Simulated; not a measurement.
**TiO: magnetic states**

The task, for TiO: find which magnetic order is lowest.

Computed with an electronic-structure code (DFT PBEsol, scalar-relativistic, plane waves, PAW for the base; runs at other levels say so in their headings and inputs, unless a step's input says otherwise).

2 further runs of the same task are left out: 2 set aside as unsound or not needed. Runs told in other sessions of the task aren't counted.

## (1) The structure to begin with

The structure is cubic, space group F-43m (No. 216). Conventional cell: a = 4.580 Å, b = 4.580 Å, c = 4.580 Å, α = 90.00°, β = 90.00°, γ = 90.00°. Ti (site symmetry -43m) has 4 O at 1.98 Å in its first shell of neighbours. Around O (site symmetry -43m) lie 4 Ti at 1.98 Å.

Coordinates:

```
Ti O
1.0
     0.00000    2.28977    2.28977
     2.28977    0.00000    2.28977
     2.28977    2.28977    0.00000
Ti O
1 1
Direct
  0.00000 0.00000 0.00000
  0.25000 0.25000 0.25000
```

It is the result of an earlier relaxation at this level (volume 12.01 Å³/atom; gap on the mesh: none (metal)).

The structure is invented: a known structure type filled with these elements, not a reported compound.

## (2) Magnetic start: no spin polarisation

Contents of input.yaml:

```yaml
crystal:
  lattice:
    - [0.0, 2.2897694903, 2.2897694903]
    - [2.2897694903, 0.0, 2.2897694903]
    - [2.2897694903, 2.2897694903, 0.0]
  atoms:
    - { symbol: Ti, position: [0.0, 0.0, 0.0] }
    - { symbol: O, position: [0.25, 0.25, 0.25] }
basis:
  ecutwfc: 420
kpoints:
  mp_grid: { grid: [16, 16, 16] }
hamiltonian:
  xc: pbesol
scf:
  occupations: { method: gaussian, width: 0.1 }
  lower_state_search: "off"
output:
  forces: true
  stress: true
  eigenvalues: true
```

Run with:

```sh
$ dft run input.yaml --threads 1 --pin off --max-ram 2560MiB --backend cpu --events-out ev --progress --plain --runs-dir out
```

Standard output, shortened:

```text
Warning: RAYON_NUM_THREADS=1 ignored (pool sized by the plan → 1); use --threads N
[...]
Pseudopotentials: kind: paw
Pseudopotential: Ti, paw, valence charge 12, recommended cutoff 420 eV (normal), Ti.paw
Pseudopotential: O, paw, valence charge 6, recommended cutoff 420 eV (normal), O.paw
Functional definition: PBEsol
[...]
Crystal: 2 atoms, lattice volume = 24.011 Å³
Basis set: ecut = 420 eV, 459 PW (Γ), exchange–correlation on 48×48×48 points (8 copies of the dense FFT grid, shifted against one another)
Bands: 13, of which v1, the nominal top of the filled ones, is band 9 counted from 1 (8 counted from 0)
Symmetry: 24 space group operations
Space group: F-43m (ITA 216), of the structure as read, at distance tolerance 2.9e-5 Å
[...]
SCF converged after 6 iterations
Free energy (F): -3036.722042 eV
[...]
E sigma→0 (E₀):  -3036.715729 eV
Entropy (-TS):   -0.012625 eV (-6.313 meV/atom)
Fermi energy:    13.471501 eV
[...]
--- Forces (eV/Å), atoms counted from 1 ---
  atom   1  Ti     0.00000000    -0.00000000     0.00000000
  atom   2  O     -0.00000000     0.00000000    -0.00000000
[...]
--- Stress (GPa, compression-positive) ---
        0.020248       0.000000      -0.000000
        0.000000       0.020248      -0.000000
       -0.000000      -0.000000       0.020248
  P = ⅓ Tr σ = 0.0202 GPa (0.202 kbar)
--- Band table (eV; the first three rows and the last of 145) ---
  k-point 0: bands = ["-44.2421", "-20.5088", "-20.5088", "-20.5088", "-7.9995", "6.0502", "6.0502", "6.0502", "12.2521", "13.9557", "13.9557", "16.8603", "16.8603"]
[...]
```

Run time: 4.6 s. Hardware: 1 thread of Arm Neoverse V2, shared host; peak memory 0.33 GiB.

Result: -1518.3579 eV/atom at zero smearing, pressure 0.02 GPa and no gap on the mesh.

## (3) Start: large parallel starting moments

Changes to input.yaml since step 2:

```diff
@@ -6,3 +6,3 @@
   atoms:
-    - { symbol: Ti, position: [0.0, 0.0, 0.0] }
+    - { symbol: Ti, position: [0.0, 0.0, 0.0], spin: 2.5 }
     - { symbol: O, position: [0.25, 0.25, 0.25] }
@@ -21 +21,4 @@
   eigenvalues: true
+  populations: true
+magnetization:
+  spin_polarized: true
```

Run with:

```sh
$ dft run input.yaml --threads 1 --pin off --max-ram 2560MiB --backend cpu --events-out ev --progress --plain --runs-dir out
```

Standard output, shortened:

```text
Warning: RAYON_NUM_THREADS=1 ignored (pool sized by the plan → 1); use --threads N
[...]
[... 4 set-up lines as earlier in the session ...]
[...]
Crystal: 2 atoms, lattice volume = 24.011 Å³
[...]
        0.000000       0.020228      -0.000000
       -0.000000      -0.000000       0.020228
  P = ⅓ Tr σ = 0.0202 GPa (0.202 kbar)
--- Band table (eV; the first three rows and the last of 290) ---
  k-point 0 ↑: bands = ["-44.2425", "-20.5092", "-20.5092", "-20.5092", "-7.9995", "6.0501", "6.0501", "6.0501", "12.2518", "13.9552", "13.9552", "16.8600", "16.8600", "16.8600", "27.4893"]
[...]
--- Löwdin populations: 2 sites ---
  site symbol       q [e]    m [muB]
     0     Ti     11.2261     0.0011
     1      O      6.6309    -0.0000
  spilling = 0.007944 (of n_electrons = 18.000000)
```

It took 30 s on 1 thread of Arm Neoverse V2, shared host; peak memory 0.39 GiB.

Result: -1518.3579 eV/atom at zero smearing, pressure 0.02 GPa and no gap on the mesh. The moments have vanished. The log warns that the starting moments were lost.

## (4) Magnetic start: antiferromagnetic, doubled cell, propagation vector (0, 0, 1/2)

Contents of input.yaml:

```yaml
crystal:
  lattice:
    - [0.0, 2.2897694903, 2.2897694903]
    - [2.2897694903, 0.0, 2.2897694903]
    - [4.5795389807, 4.5795389807, 0.0]
  atoms:
    - { symbol: Ti, position: [1.0, 1.0, 0.0], spin: 1.0 }
    - { symbol: O, position: [0.25, 0.25, 0.125] }
    - { symbol: Ti, position: [1.0, 1.0, 0.5], spin: -1.0 }
    - { symbol: O, position: [0.25, 0.25, 0.625] }
basis:
  ecutwfc: 420
kpoints:
  mp_grid: { grid: [16, 16, 8] }
hamiltonian:
  xc: pbesol
scf:
  occupations: { method: gaussian, width: 0.1 }
  lower_state_search: "off"
output:
  forces: true
  stress: true
  eigenvalues: true
  populations: true
magnetization:
  spin_polarized: true
```

Run with:

```sh
$ dft run input.yaml --threads 1 --pin off --max-ram 2560MiB --backend cpu --events-out ev --progress --plain --runs-dir out
```

Standard output, shortened:

```text
Warning: RAYON_NUM_THREADS=1 ignored (pool sized by the plan → 1); use --threads N
[...]
[... 4 set-up lines as earlier in the session ...]
[...]
Crystal: 4 atoms, lattice volume = 48.021 Å³
Basis set: ecut = 420 eV, 923 PW (Γ), exchange–correlation on 48×48×90 points (8 copies of the dense FFT grid, shifted against one another)
[...]
WARN: the starting moments were not kept: the SCF closed with an absolute magnetisation of 3.0e-4 μB, where they sum to 2 μB in size (2 sites). That is at most 0.1 of that sum. Measured as dr2_m measures the in/out step, that magnetisation stands 2.1e-8 eV from none, at or under the [...]
  atom   3  Ti     0.00000006     0.00000006    -0.00000006
  atom   4  O      0.00000142     0.00000142    -0.00000142
[...]
--- Stress (GPa, compression-positive) ---
        0.020168      -0.000002       0.000002
       -0.000002       0.020168       0.000002
        0.000002       0.000002       0.020168
  P = ⅓ Tr σ = 0.0202 GPa (0.202 kbar)
--- Band table (eV; the first three rows and the last of 426) ---
[... band rows left out ...]
[...]
--- Löwdin populations: 4 sites ---
  site symbol       q [e]    m [muB]
     0     Ti     11.2261     0.0002
     1      O      6.6309    -0.0000
     2     Ti     11.2261     0.0001
     3      O      6.6309    -0.0000
  spilling = 0.007944 (of n_electrons = 36.000000)
```

It took 90 s on 1 thread of Arm Neoverse V2, shared host; peak memory 0.66 GiB.

Result: -1518.3579 eV/atom at zero smearing, pressure 0.02 GPa and no gap on the mesh. The moments have vanished. The log warns that the starting moments were lost.

## (5) Which state is lowest

All runs keep the base geometry. A propagation vector, in units of the reciprocal vectors, doubles the cell. Energies are extrapolated to zero smearing. Site moments are spin moments in atom-centred spheres that scale with the neighbour distance.

```tsv
start	ends	energy above the lowest (meV/atom)	site moments (μB)	gap on the mesh (eV)	pressure (GPa)	CPU time
no spin	non-magnetic (imposed)	0.00	none	metal	0.0	4.7 s
large parallel starting moments	non-magnetic	0.00	none over 0.05	metal	0.0	30 s
antiferromagnetic, doubled cell, propagation vector (0, 0, 1/2)	non-magnetic	0.00	none over 0.05	metal	0.0	90 s
```

[end of part 1 of 3]
